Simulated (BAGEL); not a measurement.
**CH3O2Si (SMILES O=CO[SiH2]) at ROHF/cc-pVDZ (density fitting with qzvpp-jkfit)**

What is the energy change on altering one bond length of CH3O2Si at ROHF/cc-pVDZ (density fitting with qzvpp-jkfit)? 

Program for the calculation: BAGEL 1.2.2.

2 further runs of the same task are left out: 1 that didn't finish, 1 set aside as unsound or not needed. Runs told in other sessions of the task aren't counted.

## (1) The molecule

CH3O2Si: 7 atoms, total charge 0, spin state doublet. As SMILES, `O=CO[SiH2]`. Geometry: relaxed at GFN2-xTB.

Bond lengths: O1–C2 1.200 Å, C2–O3 1.313 Å, O3–Si4 1.653 Å, C2–H5 1.103 Å, Si4–H6 1.448 Å, Si4–H7 1.446 Å. Angles: O1–C2–O3 125.4°, C2–O3–Si4 130.1°, O1–C2–H5 123.9°, O3–C2–H5 110.7°, O3–Si4–H6 100.1°, O3–Si4–H7 114.7°, H6–Si4–H7 121.6°. A long bond or contact: O1–Si4 3.087 Å.

## (2) The energy at ROHF/cc-pVDZ (density fitting with qzvpp-jkfit)

job.json

```json
{ "bagel": [

{
  "title": "molecule",
  "basis": "cc-pvdz.json",
  "df_basis": "qzvpp-jkfit",
  "angstrom": true,
  "geometry": [
    { "atom": "O", "xyz": [    0.669190,   -1.734920,   -0.024860 ] },
    { "atom": "C", "xyz": [    0.938340,   -0.717110,    0.550080 ] },
    { "atom": "O", "xyz": [    0.247660,    0.397790,    0.484870 ] },
    { "atom": "Si", "xyz": [   -1.169050,    0.729380,   -0.300460 ] },
    { "atom": "H", "xyz": [    1.809760,   -0.598360,    1.216200 ] },
    { "atom": "H", "xyz": [   -0.978850,    2.136040,   -0.584680 ] },
    { "atom": "H", "xyz": [   -1.517050,   -0.212810,   -1.341150 ] }
  ]
},
{ "title": "rohf", "nopen": 1 },
{ "title": "print", "file": "orbitals.molden", "orbitals": true }

]}
```

The basis set cc-pVDZ is read from a file made from the Basis Set Exchange's data (not shown).

Run with:

```sh
$ BAGEL_NUM_THREADS=1 BAGEL job.json > job.out
```

What it wrote:

```text
* using 1 threads per process

  ===============================================================
  ===============================================================

  *** Geometry ***

  { "atom" : "O", "xyz" : [      1.264586,     -3.278524,     -0.046979 ] },
  { "atom" : "C", "xyz" : [      1.773206,     -1.355142,      1.039501 ] },
  { "atom" : "O", "xyz" : [      0.468010,      0.751714,      0.916272 ] },
  { "atom" : "Si", "xyz" : [     -2.209184,      1.378328,     -0.567787 ] },
  { "atom" : "H", "xyz" : [      3.419951,     -1.130737,      2.298285 ] },
  { "atom" : "H", "xyz" : [     -1.849758,      4.036531,     -1.104885 ] },
  { "atom" : "H", "xyz" : [     -2.866809,     -0.402153,     -2.534406 ] },

  Number of auxiliary basis functions:      411

  Since a DF basis is specified, we compute 2- and 3-index integrals:
    o Being stored without compression. Storage requirement is 0.018 GB

  Number of basis functions:       75
  Number of electrons      :       39

    * METHOD: MOLECULE                             0.26

  *** Open-shell HF ***

  === Nuclear Repulsion ===
   154.7860994900

      * DIIS with orbital gradients will be used.

  === ROHF iteration (cc-pvdz.json) ===
      0       -478.04163015          0.03546573           0.13
      1       -478.18502875          0.02614930           0.12
      2       -478.23423894          0.01673816           0.12
      3       -478.27267576          0.00162923           0.12
      4       -478.27331458          0.00087899           0.12
      5       -478.27353818          0.00025919           0.12
      6       -478.27358424          0.00007044           0.12
      7       -478.27360194          0.00002335           0.12
      8       -478.27360512          0.00000890           0.12
      9       -478.27360606          0.00000465           0.12
     10       -478.27360599          0.00000188           0.12
     11       -478.27360601          0.00000108           0.12
     12       -478.27360597          0.00000043           0.12
     13       -478.27360597          0.00000017           0.12
     14       -478.27360596          0.00000009           0.12
     15       -478.27360595          0.00000004           0.12
     16       -478.27360595          0.00000002           0.13
     17       -478.27360595          0.00000001           0.13
    * SCF iteration converged.

    * S^2 (ROHF) is 0.7500

    * Permanent dipole moment:
           (    0.078350,    -0.760733,    -0.186174) a.u.

    * METHOD: ROHF                                 2.40

    * METHOD: PRINT                                0.02

  ===============================================================
```

Wall time 2.9 s (1 thread of Arm Neoverse N1, shared host); peak memory 0.092 GiB.

## (3) The distorted shape

job.json

```json
{ "bagel" : [

{
  "title" : "molecule",
  "basis" : "cc-pvdz.json",
  "df_basis" : "qzvpp-jkfit",
  "angstrom" : true,
  "geometry" : [
    { "atom" : "O", "xyz" : [       1.377533,      -1.900712,       0.367798 ] },
    { "atom" : "C", "xyz" : [       1.646683,      -0.882902,       0.942738 ] },
    { "atom" : "O", "xyz" : [       0.956003,       0.231998,       0.877528 ] },
    { "atom" : "Si", "xyz" : [      -1.169050,       0.729380,      -0.300460 ] },
    { "atom" : "H", "xyz" : [       2.518103,      -0.764152,       1.608858 ] },
    { "atom" : "H", "xyz" : [      -0.978850,       2.136040,      -0.584680 ] },
    { "atom" : "H", "xyz" : [      -1.517050,      -0.212810,      -1.341150 ] }
  ]
},

{ "title" : "rohf", "nopen" : 1 },

{ "title" : "print", "file" : "orbitals.molden", "orbitals" : true }

]}
```

The basis set cc-pVDZ is read from a file made from the Basis Set Exchange's data (not shown).

Run with:

```sh
$ BAGEL_NUM_THREADS=1 BAGEL job.json > job.out
```

What it wrote:

```text
* using 1 threads per process

  ===============================================================
  ===============================================================

  *** Geometry ***

  { "atom" : "O", "xyz" : [      2.603160,     -3.591825,      0.695037 ] },
  { "atom" : "C", "xyz" : [      3.111780,     -1.668443,      1.781517 ] },
  { "atom" : "O", "xyz" : [      1.806584,      0.438413,      1.658288 ] },
  { "atom" : "Si", "xyz" : [     -2.209184,      1.378328,     -0.567787 ] },
  { "atom" : "H", "xyz" : [      4.758525,     -1.444038,      3.040301 ] },
  { "atom" : "H", "xyz" : [     -1.849758,      4.036531,     -1.104885 ] },
  { "atom" : "H", "xyz" : [     -2.866809,     -0.402153,     -2.534406 ] },

  Number of auxiliary basis functions:      411

  Since a DF basis is specified, we compute 2- and 3-index integrals:
    o Being stored without compression. Storage requirement is 0.018 GB

  Number of basis functions:       75
  Number of electrons      :       39

    * METHOD: MOLECULE                             0.25

  *** Open-shell HF ***

  === Nuclear Repulsion ===
   133.9184360051

      * DIIS with orbital gradients will be used.

  === ROHF iteration (cc-pvdz.json) ===
      0       -477.90438257          0.03642698           0.12
      1       -478.06123890          0.02843123           0.12
      2       -478.12197280          0.01889176           0.12
      3       -478.17662662          0.00186808           0.12
      4       -478.17792874          0.00107249           0.12
      5       -478.17846800          0.00048489           0.12
      6       -478.17868162          0.00025123           0.12
      7       -478.17877195          0.00014739           0.12
      8       -478.17880761          0.00007076           0.12
      9       -478.17881650          0.00003940           0.13
     10       -478.17881347          0.00001790           0.13
     11       -478.17881329          0.00001181           0.12
     12       -478.17881286          0.00000439           0.13
     13       -478.17881248          0.00000213           0.13
     14       -478.17881247          0.00000115           0.13
     15       -478.17881240          0.00000058           0.14
     16       -478.17881241          0.00000039           0.13
     17       -478.17881241          0.00000022           0.14
     18       -478.17881242          0.00000013           0.12
     19       -478.17881242          0.00000005           0.12
     20       -478.17881242          0.00000003           0.13
     21       -478.17881242          0.00000002           0.13
     22       -478.17881242          0.00000001           0.13
    * SCF iteration converged.

    * S^2 (ROHF) is 0.7500

    * Permanent dipole moment:
           (    1.804731,    -1.545042,     0.701150) a.u.

    * METHOD: ROHF                                 3.06

    * METHOD: PRINT                                0.02

  ===============================================================
```

Run time: 3.6 s. Hardware: 1 thread of Arm Neoverse N1, shared host; peak memory 0.092 GiB.

## (4) Summary of results

At ROHF/cc-pVDZ (density fitting with qzvpp-jkfit):

| quantity | value |
| --- | --- |
| first shape: total energy | -478.27361 Eh |
| first shape: dipole moment | 2.00 D |
| first shape: ⟨S²⟩ | 0.750 |
| distorted shape: total energy | -478.17881 Eh |
| distorted shape: dipole moment | 6.30 D |
| distorted shape: ⟨S²⟩ | 0.750 |
| energy change with the O3–Si4 bond stretched from 1.653 to 2.480 Å | 2.579 eV |

What this shows: With the O3–Si4 bond stretched from 1.653 to 2.480 Å the energy rises by 2.58 eV (249 kJ/mol). The first shape isn't relaxed at this level, so the change isn't measured from a minimum.
